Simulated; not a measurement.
**Mt in [Rn] 5f14 6d7 7s1.75 7p0.25: an all-electron calculation**

Aim: the levels, the sizes of the orbitals and the parts of the energy of neutral meitnerium.

Method: scalar-relativistic Kohn-Sham, AM05, spin-polarised, spherical densities, point nucleus; open shells are filled with parallel spins first. Code: a radial shooting solver on a logarithmic mesh, Libxc functionals.

## 1. Starting point

```
element       : meitnerium (Z = 109)
charge        : 0
electrons     : 109
configuration : [Rn] 5f14 6d7 7s1.75 7p0.25
```

In the logs a row gives level, spin channel, occupation and eigenvalue; Etot, Ekin, Encl (electron-nucleus), Eh (Hartree) and Exc are energies, all in hartree; err is the last residual, it the number of iterations.

## 2. The run

Settings of this run:

```text
Z 109
configuration [Rn] 5f14 6d7 7s1.75 7p0.25 6f0 7d0
relativity scalar-relativistic
functional am05,am05
spin polarised
nucleus point
c 137.035999084
```

The run is started by

```console
> python run_ks.py task.json out
```

All runs below come from this command, one after another.

Output:

```text
1s      1   1.0000       -6597.12690500
2s      1   1.0000       -1325.30640598
2p      1   3.0000       -1008.46077757
3s      1   1.0000        -352.09261796
3p      1   3.0000        -267.38988545
3d      1   5.0000        -214.27850487
4s      1   1.0000         -98.78628846
4p      1   3.0000         -71.41636999
4d      1   5.0000         -51.20125630
4f      1   7.0000         -31.98317100
5s      1   1.0000         -24.78619291
5p      1   3.0000         -15.75735307
5d      1   5.0000          -8.50109903
5f      1   7.0000          -1.85483947
6s      1   1.0000          -4.19334454
6p      1   3.0000          -1.90057575
6d      1   5.0000          -0.26133913
7s      1   1.0000          -0.34002000
7p      1   0.2500          -0.05404065
6f      1   0.0000           0.00022329
7d      1   0.0000           0.00012370
1s      2   1.0000       -6597.12671415
2s      2   1.0000       -1325.30335650
2p      2   3.0000       -1008.45791020
3s      2   1.0000        -352.09111391
3p      2   3.0000        -267.38836864
3d      2   5.0000        -214.27619505
4s      2   1.0000         -98.78361444
4p      2   3.0000         -71.41378902
4d      2   5.0000         -51.19827251
4f      2   7.0000         -31.98034318
5s      2   1.0000         -24.78033829
5p      2   3.0000         -15.75204555
5d      2   5.0000          -8.49546225
5f      2   7.0000          -1.84270849
6s      2   1.0000          -4.16876906
6p      2   3.0000          -1.85368618
6d      2   2.0000          -0.19819261
7s      2   0.7500          -0.28559418
7p      2   0.0000          -0.03481578
6f      2   0.0000           0.00021777
7d      2   0.0000           0.00011592
Etot -43682.78525475666
Ekin 57319.74940209141
Encl -116050.48360770028
Eh 15678.185525835626
Exc -630.2365749834144
err 5.170759477057813e-09
it 15
```

Run time: 0.46 s. Hardware: 1 thread of Intel Xeon Platinum 8375C at 2.90GHz, shared host; peak memory 0.24 GiB.

Residual by iteration: 1.9e+01, 1.1e+01, 1.9e+00, 2.0e-01, 1.9e-02, 9.9e-03, 1.6e-02, 9.0e-04, 2.6e-04, 1.3e-05, 8.8e-06, 4.5e-07, 7.0e-08, 5.2e-09, 5.2e-09.

## 3. Shells

From the orbitals of this run (lengths in bohr):

```
  level  occupation  energy (eV)      <r>  outermost maximum (interpolated)  90 % within  nodes
  1s up           1      -179517  0.01026                           0.00561       0.0195      0
1s down           1      -179517  0.01026                           0.00561       0.0195      0
  2s up           1       -36063  0.04313                            0.0360       0.0682      1
2s down           1       -36063  0.04313                            0.0360       0.0682      1
  2p up           3       -27442  0.04308                            0.0331       0.0709      0
2p down           3       -27442  0.04308                            0.0331       0.0709      0
  3s up           1      -9580.9   0.1125                             0.104        0.166      2
3s down           1      -9580.9   0.1125                             0.104        0.166      2
  3p up           3      -7276.0   0.1217                             0.112        0.182      1
3p down           3      -7276.0   0.1217                             0.112        0.182      1
  3d up           5      -5830.8   0.1120                            0.0926        0.173      0
3d down           5      -5830.8   0.1120                            0.0926        0.173      0
  4s up           1      -2688.1   0.2402                             0.230        0.343      3
4s down           1      -2688.0   0.2402                             0.230        0.343      3
  4p up           3      -1943.3   0.2685                             0.257        0.387      2
4p down           3      -1943.3   0.2685                             0.257        0.387      2
  4d up           5      -1393.3   0.2772                             0.259        0.408      1
4d down           5      -1393.2   0.2772                             0.259        0.408      1
  4f up           7      -870.31   0.2640                             0.219        0.402      0
4f down           7      -870.23   0.2640                             0.219        0.402      0
  5s up           1      -674.47   0.4767                             0.461        0.670      4
5s down           1      -674.31   0.4767                             0.461        0.671      4
  5p up           3      -428.78   0.5509                             0.527        0.780      3
5p down           3      -428.63   0.5509                             0.527        0.780      3
  5d up           5      -231.33   0.6253                             0.581        0.902      2
5d down           5      -231.17   0.6251                             0.581        0.902      2
  6s up           1      -114.11   0.9962                             0.928         1.41      5
6s down           1      -113.44   0.9931                             0.927         1.40      5
  6p up           3      -51.717    1.262                              1.14         1.81      4
  5f up           7      -50.473   0.7772                             0.655         1.18      1
6p down           3      -50.441    1.255                              1.13         1.80      4
5f down           7      -50.143   0.7744                             0.655         1.18      1
  7s up           1       -9.252    2.620                              2.24         3.84      6
7s down        0.75       -7.771    2.706                              2.27         4.00      6
  6d up           5       -7.111    1.958                              1.54         3.02      3
6d down           2       -5.393    1.997                              1.53         3.12      3
  7p up        0.25       -1.471    4.623                              3.48         7.27      5
```

The radial density on a logarithmic grid:

```
r (bohr)  4πr²ρ (e/bohr)
0.000546           31.94
0.000897           53.70
 0.00147           85.71
 0.00242           125.7
 0.00400           161.1
 0.00658           168.0
  0.0108           146.1
  0.0177           160.1
  0.0294           223.5
  0.0482           190.3
  0.0792           210.8
   0.130           176.3
   0.215           172.8
   0.353           82.34
   0.580           66.81
   0.953           28.42
    1.58           9.968
    2.59           2.804
    4.25          0.3855
    6.99         0.02378
```

Electron localisation function: r (bohr), ELF and a bar.

```
 0.000462  1.00 ##############################
 0.000758  1.00 ##############################
  0.00125  1.00 ##############################
  0.00206  1.00 ##############################
  0.00339  0.99 ##############################
  0.00556  0.96 #############################
  0.00913  0.65 ####################
   0.0151  0.34 ##########
   0.0248  0.68 ####################
   0.0408  0.63 ###################
   0.0669  0.41 ############
    0.111  0.66 ####################
    0.182  0.44 #############
    0.299  0.58 #################
    0.491  0.56 #################
    0.812  0.48 ##############
     1.33  0.52 ################
     2.19  0.43 #############
     3.60  0.27 ########
     5.95  0.02 #
```

Slater integrals of the outer shells (eV):

```csv
integral,shells,value
F0,"7p, 7p",5.367
F2,"7p, 7p",2.757
F0,"7p, 6d",6.817
F2,"7p, 6d",2.136
G1,"7p, 6d",1.211
G3,"7p, 6d",0.873
F0,"7p, 7s",6.543
G1,"7p, 7s",2.845
F0,"6d, 6d",12.628
F2,"6d, 6d",6.575
```

X-ray form factor f at sin θ/λ (1/Å): 0.05: 107.51, 0.15: 98.71, 0.25: 88.25, 0.4: 74.55, 0.6: 60.52, 1: 43.14, 1.5: 31.53.

## 4. Results

| quantity | value |
| --- | --- |
| total energy | -43682.7853 hartree |
| exchange-correlation share of it | 1.44 % |
| −T/E | 1.3122 |
| highest occupied level | 7p up, -1.471 eV |
| most extended occupied level | 7p up, <r> = 4.62 bohr |
| radius at density 0.001 e/bohr³ | 4.57 bohr |
| maxima of the radial density | 5 |

**Reading.** 7 principal shells are occupied and 5 maxima appear in the radial density; where shells overlap, one shows as a shoulder or not at all. Relativity lifts −T/E to 1.312. No measured value stands beside this run: past hassium the ground configuration itself is only predicted.
